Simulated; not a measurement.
# Mg: what a guessed cell relaxes into, part 2 of 2

Where does this trial cell of Mg go when cell and atoms are let free?

DFT PBE, scalar-relativistic, plane waves, PAW. The steps go on from the part before.

### Step 4. Final relaxation

The end of the coarse run is made exact in the group found at a tolerance of 0.06 Å and reduced to its primitive cell.

input.yaml reads:

```yaml
crystal:
  lattice:
    - [5.1592029399, 0.0, 0.0]
    - [-2.5796014699, 4.4680008092, 0.0]
    - [0.0, 0.0, 2.9380421076]
  atoms:
    - { symbol: Mg, position: [0.3333333333, 0.6666666667, 0.0] }
    - { symbol: Mg, position: [0.6666666667, 0.3333333333, 0.0] }
basis:
  ecutwfc: 420
kpoints:
  mp_grid: { grid: [12, 12, 18] }
hamiltonian:
  xc: pbe
scf:
  occupations: { method: gaussian, width: 0.1 }
output:
  forces: true
  stress: true
  eigenvalues: true
  write_density: true
  write_potential: true
  elf: true
  volumetric_format: npy
relax:
  adjacent_minimum: "off"
  f_tol: 0.01
  max_steps: 80
  cell: { stress_tol: 0.05 }
```

The run is started by

```console
> dft run input.yaml --threads 1 --pin off --max-ram 2560MiB --backend cpu --events-out ev --progress --plain --runs-dir out
```

The program printed, cut to the lines that bear on the results:

```text
Warning: RAYON_NUM_THREADS=1 ignored (pool sized by the plan → 1); use --threads N
[...]
Pseudopotentials: kind: paw
Pseudopotential: Mg, paw, valence charge 10, recommended cutoff 420 eV (normal), Mg.paw
Functional definition: PBE
[...]
Crystal: 2 atoms, lattice volume = 67.726 Å³
Basis set: ecut = 420 eV, 1287 PW (Γ), exchange–correlation on 72×72×40 points (8 copies of the dense FFT grid, shifted against one another)
Bands: 14, of which v1, the nominal top of the filled ones, is band 10 counted from 1 (9 counted from 0)
Symmetry: 24 space group operations
Space group: P6/mmm (ITA 191), of the structure as read, at distance tolerance 4.1e-5 Å
k-points: 190 of 2592
[...]
SCF iter   1: F=—  HF=-3846.468118 eV  |F-HF|=—  |Δ(HF+E_count)|=         —  Δρ=1.11e-3  dr2=9.80e-4  ethr=1.77e-3  ⟨swp⟩=5.4  Hψ=13873  notcnv=0
[...]
        0.016189       0.000000      -0.000000
        0.000000       0.016189       0.000000
       -0.000000       0.000000       0.002790
  P = ⅓ Tr σ = 0.0117 GPa (0.117 kbar)
--- Band table (eV; the first three rows and the last of 190) ---
  k-point 0: bands = ["-73.6546", "-73.6514", "-40.4247", "-40.4247", "-40.4034", "-40.4034", "-40.3806", "-40.3769", "-2.8707", "3.3262", "3.3262", "3.6815", "5.3810", "5.3810"]
[...]
--- Relaxed structure (3 steps of the walk, 3 accepted, 1 SCFs on fresh bases) ---
  F+E_penalty+E_count = -3846.47151401 eV   max|allowed force component| = 1.110e-16 eV/Å   (the final SCF, on the basis selected at the relaxed cell)
  cell:  # Å, volume = 69.0713 Å³
    - [5.218301492191627, -2.9198058204783266e-11, 2.0313771403551058e-33]
    - [-2.6091507460705268, 4.519181656858791, -1.6138248009595043e-33]
    - [1.1336840615553439e-33, -3.933189601314459e-34, 2.928929453208096]
  atoms:
    - { symbol: Mg, position: [0.33333333333333337, 0.6666666666666667, -8.67191391053118e-35] }
    - { symbol: Mg, position: [0.6666666666666667, 0.3333333333333334, 8.671913910531187e-35] }
```

Run time: 64 s. Hardware: 1 thread of Intel Xeon at 2.50GHz (Skylake/Cascade Lake), shared host; peak memory 0.47 GiB.

The steps of the relaxation:

| step | energy from step 1 (eV/cell) | largest force component (eV/Å) | pressure (GPa) | volume (Å³) |
| --- | --- | --- | --- | --- |
| 1 | 0.0000 | 0.0000 | 0.30 | 67.73 |
| 2 | -0.0019 | 0.0000 | 0.13 | 68.47 |
| 3 | -0.0025 | 0.0000 | 0.01 | 69.07 |
| 4 | -0.0025 | 0.0000 | 0.01 | 69.07 |

Step 1 is the start. Step 4 repeats the geometry before it on a plane-wave basis chosen anew for that cell, so its energy need not be comparable with the rows above.

|  | before | after | change |
| --- | --- | --- | --- |
| a (Å) | 5.159 | 5.218 | +1.1 % |
| b (Å) | 5.159 | 5.218 | +1.1 % |
| c (Å) | 2.938 | 2.929 | -0.3 % |
| volume (Å³/atom) | 33.86 | 34.54 | +2.0 % |
| shortest distance (Å) | 2.938 | 2.929 | -0.3 % |
| space group (0.01 Å) | P6/mmm | P6/mmm | same |

Forces and stress were held to the start's 24 operations: a distortion of lower symmetry was not tested.

Density in a lattice plane of the grid's cell (edges 5.22 and 5.22 Å, at 0.000 of the third edge), which holds Mg.

Ten even steps from ' ' (0.01 e/Å³) to '@' (28.08 e/Å³):
```
                                                
                                                
                                                
                                                
              ..::--::                          
            ..==%%%%--                          
            --##@@**::                          
            --++==..                            
            ....                                
                                                
                                  ....          
                              ..==++--          
                            ::**@@##--          
                            --%%%%==..          
                            ::--::..            
                                                
                                                
                                                
                                                
                                                
```
Columns run along the first of these edges and rows up along the second, over one cell in 24 and 20 even steps from the bottom left corner. Atoms in the plane (fractional): Mg at (0.33, 0.67), Mg at (0.67, 0.33).

ELF in the same plane.

Values, 12 rows by 12 columns:
```
0.05 0.11 0.26 0.43 0.43 0.29 0.29 0.44 0.45 0.26 0.11 0.05
0.14 0.26 0.34 0.15 0.09 0.17 0.08 0.15 0.37 0.26 0.14 0.11
0.35 0.43 0.15 0.19 0.41 0.42 0.18 0.15 0.45 0.35 0.26 0.26
0.59 0.43 0.09 0.41 0.18 0.40 0.09 0.43 0.59 0.45 0.37 0.45
0.71 0.29 0.17 0.42 0.40 0.18 0.29 0.69 0.43 0.15 0.15 0.44
0.73 0.29 0.08 0.18 0.09 0.29 0.70 0.29 0.09 0.18 0.08 0.29
0.71 0.44 0.15 0.15 0.43 0.69 0.29 0.18 0.40 0.42 0.17 0.29
0.59 0.45 0.37 0.45 0.59 0.43 0.09 0.40 0.18 0.41 0.09 0.43
0.35 0.26 0.26 0.35 0.45 0.15 0.18 0.42 0.41 0.19 0.15 0.43
0.14 0.11 0.14 0.26 0.37 0.15 0.08 0.17 0.09 0.15 0.34 0.26
0.05 0.05 0.11 0.26 0.45 0.44 0.29 0.29 0.43 0.43 0.26 0.11
0.03 0.05 0.14 0.35 0.59 0.71 0.73 0.71 0.59 0.35 0.14 0.05
```
Columns run along the first of these edges and rows up along the second, over one cell in 12 and 12 even steps from the bottom left corner. Atoms in the plane (fractional): Mg at (0.33, 0.67), Mg at (0.67, 0.33).

Both are smooth fields of the valence electrons: close to the nuclei they are not physical.

Outside the cores ELF peaks at 0.74 on the Mg–Mg line, 1.5 Å from Mg.

### Step 5. What came out

This closing draws on all 2 parts. Changes of volume or cell count from the first structure of part 1.

| quantity | value |
| --- | --- |
| symmetry at the end (tolerance 0.05 Å) | space group P6/mmm (No. 191) |
| conventional cell | a = 5.218 Å, b = 5.218 Å, c = 2.929 Å, α = 90.00°, β = 90.00°, γ = 120.00° |
| volume | 34.54 Å³/atom |
| energy over the standard state | +0.57 eV/atom |
| gap on the mesh | none (metal) |

What this shows: The space group P6/mmm (No. 191) is kept, and the volume per atom grows by 44.9 % from the first guess. It lies above the element's standard state, so it is metastable at best. No finished test with a distortion of lower symmetry is shown, so the end may be a saddle point.
